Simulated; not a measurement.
# BeS: a closer look at a trial structure

This session takes a relaxed cell of BeS and sets out to compute bands, density of states and charges, tighten the relaxation, compute its phonons and get the carriers' masses.

Computed with an electronic-structure code (DFT PBE, scalar-relativistic, plane waves, PAW, unless a step's input says otherwise).

1 further run of the same task is left out (set aside as unsound or not needed).

### Step 1. The system as given

It takes space group Pnma (No. 62, orthorhombic). The conventional cell has a = 6.209 Å, b = 3.495 Å, c = 5.957 Å, α = 90.00°, β = 90.00°, γ = 90.00°. Be (site symmetry m) has 4 S at 2.09 to 2.15 Å as nearest neighbours. S (site symmetry m) has 4 Be at 2.09 to 2.15 Å as nearest neighbours.

Coordinates:

```
Be S
1.0
     6.20942    0.00000    0.00000
     0.00000    3.49529    0.00000
     0.00000    0.00000    5.95671
Be S
4 4
Direct
  0.85295 0.75000 0.40981
  0.64705 0.25000 0.90981
  0.35295 0.75000 0.09019
  0.14705 0.25000 0.59019
  0.80019 0.25000 0.59797
  0.69981 0.75000 0.09797
  0.30019 0.25000 0.90203
  0.19981 0.75000 0.40203
```

It is the end of an earlier relaxation with the same method, from a generated guess; it needn't be the stable form of this composition. At a tolerance of 0.02 Å it has space group Pnma (No. 62); it has 16.16 Å³/atom, an uncorrected energy of -0.97 eV/atom over the elements.

### Step 2. Bands, states and charges

Contents of input.yaml:

```yaml
crystal:
  lattice:
    - [6.2094191658, 0.0, 0.0]
    - [0.0, 3.4952936425, 0.0]
    - [0.0, 0.0, 5.9567076928]
  atoms:
    - { symbol: Be, position: [0.8529453759, 0.75, 0.4098079008] }
    - { symbol: Be, position: [0.6470546241, 0.25, 0.9098079008] }
    - { symbol: Be, position: [0.3529453759, 0.75, 0.0901920992] }
    - { symbol: Be, position: [0.1470546241, 0.25, 0.5901920992] }
    - { symbol: S, position: [0.800192021, 0.25, 0.5979687868] }
    - { symbol: S, position: [0.699807979, 0.75, 0.0979687868] }
    - { symbol: S, position: [0.300192021, 0.25, 0.9020312132] }
    - { symbol: S, position: [0.199807979, 0.75, 0.4020312132] }
basis:
  ecutwfc: 420
kpoints:
  mp_grid: { grid: [4, 6, 4] }
  band_path:
    path:
      - [[0.0, 0.0, 0.0], [0.5, 0.0, 0.0], [0.5, 0.5, 0.0], [0.0, 0.5, 0.0], [0.0, 0.0, 0.0], [0.0, 0.0, 0.5], [0.5, 0.0, 0.5], [0.5, 0.5, 0.5], [0.0, 0.5, 0.5], [0.0, 0.0, 0.5]]
      - [[0.5, 0.0, 0.0], [0.5, 0.0, 0.5]]
      - [[0.0, 0.5, 0.0], [0.0, 0.5, 0.5]]
      - [[0.5, 0.5, 0.0], [0.5, 0.5, 0.5]]
    npoints: 14
hamiltonian:
  xc: pbe
scf:
  occupations: { method: gaussian, width: 0.02 }
  n_extra_bands: 20
output:
  forces: true
  stress: true
  eigenvalues: true
  populations: true
  dos: { projected: true, de: 0.02, nscf_kmesh: { grid: [6, 9, 6] } }
  bader: true
  write_density: true
  write_potential: true
  elf: true
  volumetric_format: npy
```

Run with:

```sh
> dft run input.yaml --threads 1 --pin off --max-ram 2560MiB --backend cpu --events-out ev --progress --plain --runs-dir out
```

What it wrote:

```text
Warning: RAYON_NUM_THREADS=1 ignored (pool sized by the plan → 1); use --threads N
scf.n_extra_bands = 20 over 16 filled bands (N_el = 32.0): the run solves 36 bands
Engine: dft, aarch64-unknown-linux-gnu
Pseudopotentials: kind: paw
Pseudopotential: Be, paw, valence charge 2, recommended cutoff 420 eV (normal), Be.paw
Pseudopotential: S, paw, valence charge 6, recommended cutoff 420 eV (normal), S.paw
Functional definition: PBE
  parameter kappa = 0.804
  parameter beta = 0.06672455060314922
  exchange = pbe_x(kappa = kappa, mu = beta*pi^2/3)
  correlation = pbe_c(beta = beta)
Crystal: 8 atoms, lattice volume = 129.283 Å³
Basis set: ecut = 420 eV, 2545 PW (Γ), exchange–correlation on 90×48×80 points (8 copies of the dense FFT grid, shifted against one another)
Bands: 36, of which v1, the nominal top of the filled ones, is band 16 counted from 1 (15 counted from 0)
Symmetry: 8 space group operations
Space group: Pnma (ITA 62), of the structure as read, at distance tolerance 5.1e-5 Å
k-points: 36 of 96
Non-local potential: Be, projectors of the file, l = 0: 2, l = 1: 2, l = 2: 1
Non-local potential: S, projectors of the file, l = 0: 2, l = 1: 2, l = 2: 2
PAW form: soft (Blöchl's): semilocal exchange-correlation on the pseudo side does not see the compensation charge
PAW one-centre angular grid: Be, 110 points (default); XC on 64 Gauss nodes
PAW one-centre angular grid: S, 110 points (default); XC on 64 Gauss nodes
Initial density: superposition of atomic densities (neutral atoms: chi_scale 0, normalization atom), corrected by the library's trained network
Initial wavefunctions: pseudopotential atomic-orbital guess
Functional: x = pbe(κ = 0.804, μ = 0.2195149727645171), c = pbe(β = 0.06672455060314922)
SCF iter   1: F=—  HF=-3987.074212 eV  |F-HF|=—  |Δ(HF+E_count)|=         —  Δρ=1.29e-3  dr2=1.61e-3  ethr=1.77e-3  ⟨swp⟩=7.8  Hψ=7086  notcnv=0  defer=173
preconditioner: auto → Resta (q_TF=auto, 2.162 Å⁻¹)  ε∞=2.9  [insulator: Δε(μ)=4.093 eV  Ē_g=13.335 eV  σ=0.020 eV  W_gap=1.00  n_scr=22 (ndim 8)  ℏωp=18.5 eV  f_vac=0.008  D(μ)=0.00/eV (n_scr^D=0)  ε∞_Penn≈2.9]
SCF iter   2: F=—  HF=-3987.072942 eV  |F-HF|=—  |Δ(HF+E_count)|=   1.27e-3  Δρ=6.85e-4  dr2=4.36e-4  ethr=5.02e-6  ⟨swp⟩=2.6  Hψ=2154  notcnv=0  defer=404
SCF iter   3: F=—  HF=-3987.073353 eV  |F-HF|=—  |Δ(HF+E_count)|=   4.12e-4  Δρ=1.20e-4  dr2=2.18e-5  ethr=1.36e-6  ⟨swp⟩=2.2  Hψ=1356  notcnv=0  defer=404
SCF iter   4: F=—  HF=-3987.073536 eV  |F-HF|=—  |Δ(HF+E_count)|=   1.82e-4  Δρ=4.27e-5  dr2=1.85e-6  ethr=6.83e-8  ⟨swp⟩=2.6  Hψ=1484  notcnv=0  defer=404
iter 5 did not close the SCF: its close was put off for the readings that it lacked (scf_convergence_deferred on its scf_iter line)
SCF iter   5: F=-3987.073538 eV  HF=-3987.073538 eV  |F-HF|=7.25e-8  |Δ(HF+E_count)|=   2.20e-6  Δρ=6.78e-6  dr2=5.16e-8  ethr=5.79e-9  ⟨swp⟩=2.1  Hψ=1307  notcnv=0  defer=404
SCF iter   6: F=-3987.073538 eV  HF=-3987.073538 eV  |F-HF|=1.36e-9  |Δ(HF+E_count)|=   8.35e-8  Δρ=3.33e-6  dr2=1.08e-8  ethr=1.61e-10  ⟨swp⟩=12.1  Hψ=8804  notcnv=0
SCF 1 converged in 6 iterations: F = -3987.073538 eV  dr2 = 1.08e-8
NSCF: frozen V_eff on 172 k-points
NSCF: frozen V_eff on 80 k-points
SCF converged after 6 iterations
Free energy (F): -3987.073538 eV
Harris-Foulkes:  -3987.073538 eV  (|F-HF|=1.36e-9)
Internal energy: -3987.073538 eV  (E = F + TS)
E sigma→0 (E₀):  -3987.073538 eV
Fermi energy:    5.928022 eV
--- Per-component energies (eV) ---
  E_band       = -34.047070
  E_kinetic    = 510.578576
  E_local      = -609.534701  (includes V_loc(G=0)·N_el)
  E_nonlocal   = 130.741331
  E_hartree    = 196.589244
  E_xc         = -467.932042
  E_vxc        = -433.500338  (∫ρ·V_xc dr)
  E_paw        = -2639.586245  (= ΣΔE_a)
  E_vpaw       = -25.510550  (= ΣTr[D̂ρ^β])
  E_aug_tail   = 0.000005  (compensation charges beyond the density's cutoff)
  E_ewald      = -1107.929707
  E_smearing   = -0.000000  (= −TS)
  E_closure    = 0.000000  (closes the sum)
  Σ components = -3987.073538   (vs F -3987.073538, Δ=0.00e0)
--- Forces (eV/Å), atoms counted from 1 ---
  atom   1  Be    -0.00018465     0.00000000     0.00214747
  atom   2  Be     0.00018465     0.00000000     0.00214747
  atom   3  Be    -0.00018465    -0.00000000    -0.00214747
  atom   4  Be     0.00018465    -0.00000000    -0.00214747
  atom   5  S      0.00108233     0.00000000    -0.00184763
  atom   6  S     -0.00108233    -0.00000000    -0.00184763
  atom   7  S      0.00108233     0.00000000     0.00184763
  atom   8  S     -0.00108233    -0.00000000     0.00184763
  max |Σ_I F_I| component: 2.17e-18 eV/Å
--- Stress (GPa, compression-positive) ---
        0.005355       0.000000       0.000000
        0.000000      -0.009402       0.000000
        0.000000       0.000000      -0.000618
  P = ⅓ Tr σ = -0.0016 GPa (-0.016 kbar)
--- Band table (eV; the first three rows and the last of 36) ---
  k-point 0: bands = ["-9.4364", "-8.2947", "-8.0012", "-7.4446", "-1.3252", "-0.7944", "0.0414", "0.2388", "1.1848", "1.5572", "2.4145", "2.7753", "3.5447", "3.5881", "3.8285", "3.8832", "8.0925", "8.4316", "9.4052", "9.5481", "9.7478", "10.0039", "10.1232", "10.1325", "10.5910", "11.6602", "11.9554", "12.2247", "13.0091", "13.0471", "13.8150", "13.9564", "14.2135", "15.5914", "16.0831", "16.3203"]
  k-point 1: bands = ["-9.3083", "-8.5243", "-7.9110", "-7.4977", "-1.4515", "-0.4798", "-0.0176", "0.6182", "1.3268", "2.1351", "2.1802", "2.8848", "2.9139", "2.9142", "3.6586", "3.6965", "8.0802", "8.3421", "9.6782", "9.9116", "9.9413", "10.1223", "10.1312", "10.4717", "10.9681", "11.5047", "12.3560", "12.4800", "12.6660", "13.2022", "13.3730", "14.2616", "14.4420", "14.5810", "15.1442", "15.8947"]
  k-point 2: bands = ["-8.9601", "-8.9601", "-7.6928", "-7.6928", "-1.1515", "-1.1515", "1.3798", "1.3798", "1.6338", "1.6338", "1.7109", "1.7109", "3.0998", "3.0998", "3.2797", "3.2797", "8.1413", "8.1413", "9.7780", "9.7780", "10.2324", "10.2324", "10.9093", "10.9093", "11.4969", "11.4969", "12.4675", "12.4675", "12.6390", "12.6390", "13.7998", "13.7998", "14.5287", "14.5287", "15.2919", "15.2919"]
  k-point 35: bands = ["-7.8183", "-7.8183", "-7.8183", "-7.8183", "-1.2050", "-1.2050", "-1.2050", "-1.2050", "1.6598", "1.6598", "1.6598", "1.6598", "2.4616", "2.4616", "2.4616", "2.4616", "8.7264", "8.7264", "8.7264", "8.7264", "9.8181", "9.8181", "9.8181", "9.8181", "13.0620", "13.0620", "13.0620", "13.0620", "14.3577", "14.3577", "14.3577", "14.3577", "17.2333", "17.2333", "17.2333", "17.2333"]
--- Löwdin populations: 8 sites ---
  site symbol       q [e]
     0     Be      0.5866
     1     Be      0.5866
     2     Be      0.5866
     3     Be      0.5866
     4      S      7.1044
     5      S      7.1044
     6      S      7.1044
     7      S      7.1044
  spilling = 0.038614 (of n_electrons = 32.000000)
--- Bader charges: 8 sites ---
  site symbol  charge [e]  shift [e]
     0     Be      1.6336     0.0000
     1     Be      1.6336     0.0000
     2     Be      1.6336     0.0000
     3     Be      1.6336     0.0000
     4      S     -1.6336     0.0000
     5      S     -1.6336     0.0000
     6      S     -1.6336     0.0000
     7      S     -1.6336     0.0000
  estimated error of the sums over rays = 3.7e-4 e
```

Run time: 1.9 min. Hardware: 1 thread of Arm Neoverse V1, shared host; peak memory 0.61 GiB.

Per atom:

| atom | Löwdin electrons | Bader charge (e) | Bader volume (Å³) |
| --- | --- | --- | --- |
| Be1 | 0.59 | +1.63 | 2.2 |
| Be2 | 0.59 | +1.63 | 2.2 |
| Be3 | 0.59 | +1.63 | 2.2 |
| Be4 | 0.59 | +1.63 | 2.2 |
| S5 | 7.10 | -1.63 | 30.1 |
| S6 | 7.10 | -1.63 | 30.1 |
| S7 | 7.10 | -1.63 | 30.1 |
| S8 | 7.10 | -1.63 | 30.1 |

The Löwdin counts miss 1.24 of the 32 electrons, which the atomic orbitals do not span, so they are no charges.

bands.tsv at the labelled points (eV, zero at the valence-band top; the bands nearest the gap):

| point | band 13 | band 14 | band 15 | band 16 | band 17 | band 18 | band 19 | band 20 |
| --- | --- | --- | --- | --- | --- | --- | --- | --- |
| Γ | -0.34 | -0.29 | -0.06 | 0.00 | 4.21 | 4.55 | 5.52 | 5.67 |
| X | -0.41 | -0.41 | -0.38 | -0.38 | 4.09 | 4.09 | 5.47 | 5.47 |
| S | -1.38 | -1.38 | -1.38 | -1.38 | 5.27 | 5.27 | 5.27 | 5.27 |
| Y | -2.10 | -2.10 | -1.15 | -1.15 | 4.13 | 4.13 | 6.35 | 6.35 |
| Γ | -0.34 | -0.29 | -0.06 | 0.00 | 4.21 | 4.55 | 5.52 | 5.67 |
| Z | -0.78 | -0.78 | -0.60 | -0.60 | 4.26 | 4.26 | 5.89 | 5.89 |
| U | -0.75 | -0.75 | -0.71 | -0.71 | 4.24 | 4.24 | 5.64 | 5.64 |
| R | -1.42 | -1.42 | -1.42 | -1.42 | 4.84 | 4.84 | 4.84 | 4.84 |
| T | -1.15 | -1.15 | -0.57 | -0.57 | 4.47 | 4.47 | 5.57 | 5.57 |
| Z | -0.78 | -0.78 | -0.60 | -0.60 | 4.26 | 4.26 | 5.89 | 5.89 |
| X | -0.41 | -0.41 | -0.38 | -0.38 | 4.09 | 4.09 | 5.47 | 5.47 |
| U | -0.75 | -0.75 | -0.71 | -0.71 | 4.24 | 4.24 | 5.64 | 5.64 |
| Y | -2.10 | -2.10 | -1.15 | -1.15 | 4.13 | 4.13 | 6.35 | 6.35 |
| T | -1.15 | -1.15 | -0.57 | -0.57 | 4.47 | 4.47 | 5.57 | 5.57 |
| S | -1.38 | -1.38 | -1.38 | -1.38 | 5.27 | 5.27 | 5.27 | 5.27 |
| R | -1.42 | -1.42 | -1.42 | -1.42 | 4.84 | 4.84 | 4.84 | 4.84 |

Highest filled and lowest empty level along the path:

```
distance (1/Å)  highest filled (eV)  lowest empty (eV)
          0.00                 0.00               4.21
          0.14                -0.03               4.22
          0.29                -0.13               4.22
          0.43                -0.28               4.09
          0.63                -0.39               4.29
          0.89                -0.61               4.85
          1.15                -0.90               4.86
          1.40                -1.38               5.27
          1.55                -1.16               4.96
          1.69                -1.11               4.48
          1.84                -1.15               4.17
          2.04                -0.88               3.97
          2.30                -0.32               4.34
          2.55                -0.05               5.17
          2.81                 0.00               4.21
          2.96                -0.06               4.20
          3.11                -0.24               4.20
          3.26                -0.48               4.22
          3.41                -0.61               4.25
          3.55                -0.65               4.22
          3.70                -0.69               4.22
          3.84                -0.71               4.24
          4.10                -0.79               4.90
          4.36                -1.05               5.17
          4.61                -1.36               4.76
          4.81                -1.23               4.80
          4.96                -0.85               4.65
          5.10                -0.63               4.52
          5.25                -0.57               4.47
          5.50                -0.62               4.77
          5.76                -0.65               5.42
          6.02                -0.62               4.51
          6.18                -0.38               4.09
          6.33                -0.47               4.09
          6.49                -0.61               4.16
          6.64                -0.71               4.23
          6.75                -1.12               4.15
          6.90                -0.93               4.29
          7.05                -0.68               4.44
          7.20                -0.57               4.47
          7.31                -1.38               5.18
          7.46                -1.39               4.97
          7.62                -1.41               4.86
```

Counts of states by energy window (eV from the valence-band top), total and by projection:

```csv
from,to,total,Be 2s,S 3p
-5,-4,5.00,0.65,4.04
-4,-3,3.16,0.21,2.71
-3,-2,5.48,0.18,4.90
-2,-1,4.91,0.08,4.46
-1,0,4.66,0.04,4.37
0,1,0.01,0.00,0.01
1,2,0.00,0.00,0.00
2,3,0.00,0.00,0.00
3,4,0.00,0.00,0.00
4,5,3.05,0.38,0.14
5,6,4.73,0.68,0.27
6,7,6.23,0.74,0.40
7,8,4.55,0.71,0.34
8,9,4.69,0.57,0.31
```

Below -5 eV lie 9 or so more states.

Density in a lattice plane of the grid's cell (edges 6.21 and 5.96 Å, at 0.250 of the third edge), which holds Be and S.

Ten even steps from '0' (0.01 e/Å³) to '9' (1.21 e/Å³):
```
000258856974321001100000
001268513995321001100000
001259867975321111211000
001247999753211123332110
111235665421111235665421
211123332110001247999753
321111211000001259867975
321001100000001268513995
321001100000000258856974
211111100000000136898753
111111100000000013555421
000011000000000001222110
000000000000000000000000
000000000000000000000000
000000000000000000000000
000000000000000000000000
000000000000000000000000
000001222110000011000000
000013555421111111100000
000136898753211111100000
```
Columns run along the first of these edges and rows up along the second, over one cell in 24 and 20 even steps from the bottom left corner. Atoms in the plane (fractional): Be at (0.65, 0.91), Be at (0.15, 0.59), S at (0.80, 0.60), S at (0.30, 0.90).

ELF in the same plane.

Ten even steps from '0' (0.00) to '9' (0.92):
```
026898523688840000111000
025897200699961000011100
015898634899961013554321
114899998999742379998753
423699999886423699999886
742379998753114899998999
961013554321015898634899
961000011100025897200699
840000111000026898523688
521011211000015789887777
211122211000003678988764
001122110000001256776531
000111100000000012333210
000000000000000000000000
000000000000000000000000
000000000000000000000000
000012333210000111100000
001256776531001122110000
003678988764211122211000
015789887777521011211000
```
Columns run along the first of these edges and rows up along the second, over one cell in 24 and 20 even steps from the bottom left corner. Atoms in the plane (fractional): Be at (0.65, 0.91), Be at (0.15, 0.59), S at (0.80, 0.60), S at (0.30, 0.90).

Both are smooth fields of the valence electrons: close to the nuclei they are not physical.

Maxima of ELF outside the ion cores: 0.93 on the S–Be line, 1.0 Å from S.

### Step 3. The same system, input altered

Contents of input.yaml:

```yaml
crystal:
  lattice:
    - [6.2094191658, 0.0, 0.0]
    - [0.0, 3.4952936425, 0.0]
    - [0.0, 0.0, 5.9567076928]
  atoms:
    - { symbol: Be, position: [0.8529453759, 0.75, 0.4098079008] }
    - { symbol: Be, position: [0.6470546241, 0.25, 0.9098079008] }
    - { symbol: Be, position: [0.3529453759, 0.75, 0.0901920992] }
    - { symbol: Be, position: [0.1470546241, 0.25, 0.5901920992] }
    - { symbol: S, position: [0.800192021, 0.25, 0.5979687868] }
    - { symbol: S, position: [0.699807979, 0.75, 0.0979687868] }
    - { symbol: S, position: [0.300192021, 0.25, 0.9020312132] }
    - { symbol: S, position: [0.199807979, 0.75, 0.4020312132] }
basis:
  ecutwfc: 420
kpoints:
  mp_grid: { grid: [4, 6, 4] }
hamiltonian:
  xc: pbe
scf:
  occupations: { method: fixed }
  max_iter: 100
output:
  forces: true
  eigenvalues: true
  stress: true
```

Run with:

```sh
> dft run input.yaml --threads 1 --pin off --max-ram 2560MiB --backend cpu --events-out ev --progress --plain --runs-dir out
```

What it wrote, cut to the lines that bear on the results:

```text
Warning: RAYON_NUM_THREADS=1 ignored (pool sized by the plan → 1); use --threads N
[...]
[... 4 set-up lines as earlier in the session ...]
[...]
Crystal: 8 atoms, lattice volume = 129.283 Å³
[...]
  atom   5  S      0.00108655     0.00000000    -0.00184731
  atom   6  S     -0.00108655    -0.00000000    -0.00184731
  atom   7  S      0.00108655     0.00000000     0.00184731
  atom   8  S     -0.00108655    -0.00000000     0.00184731
[...]
--- Stress (GPa, compression-positive) ---
        0.005344       0.000000       0.000000
        0.000000      -0.009432       0.000000
        0.000000       0.000000      -0.000602
  P = ⅓ Tr σ = -0.0016 GPa (-0.016 kbar)
--- Band table (eV; the first three rows and the last of 36) ---
[... band rows left out ...]
[...]
```

Run time: 7.4 s. Hardware: 1 thread of Arm Neoverse V1, shared host; peak memory 0.36 GiB.

### Step 4. Checking the result

This run ends as converged. Convergence says nothing about whether the input makes sense.

Fixed occupations are right only where a gap separates filled from empty bands at every k-point. This system has one (4.09 eV on the mesh), so they are sound here.

The occupations need no remedy; a run with other occupations serves as a check.

| run | ending | energy change | pressure (GPa) | gap (eV) | force (eV/Å) | cycles | time |
| --- | --- | --- | --- | --- | --- | --- | --- |
| step 2 | converged | 0 | 0.0 | 4.09 | 0.00 | 6 | 1.9 min |
| altered | converged | 0.0 meV/atom (σ→0) | 0.0 | 4.09 | 0.00 | 6 | 7.4 s |

The changed input (smearing) leaves the energy the same to the digits printed.

[end of part 1 of 4]
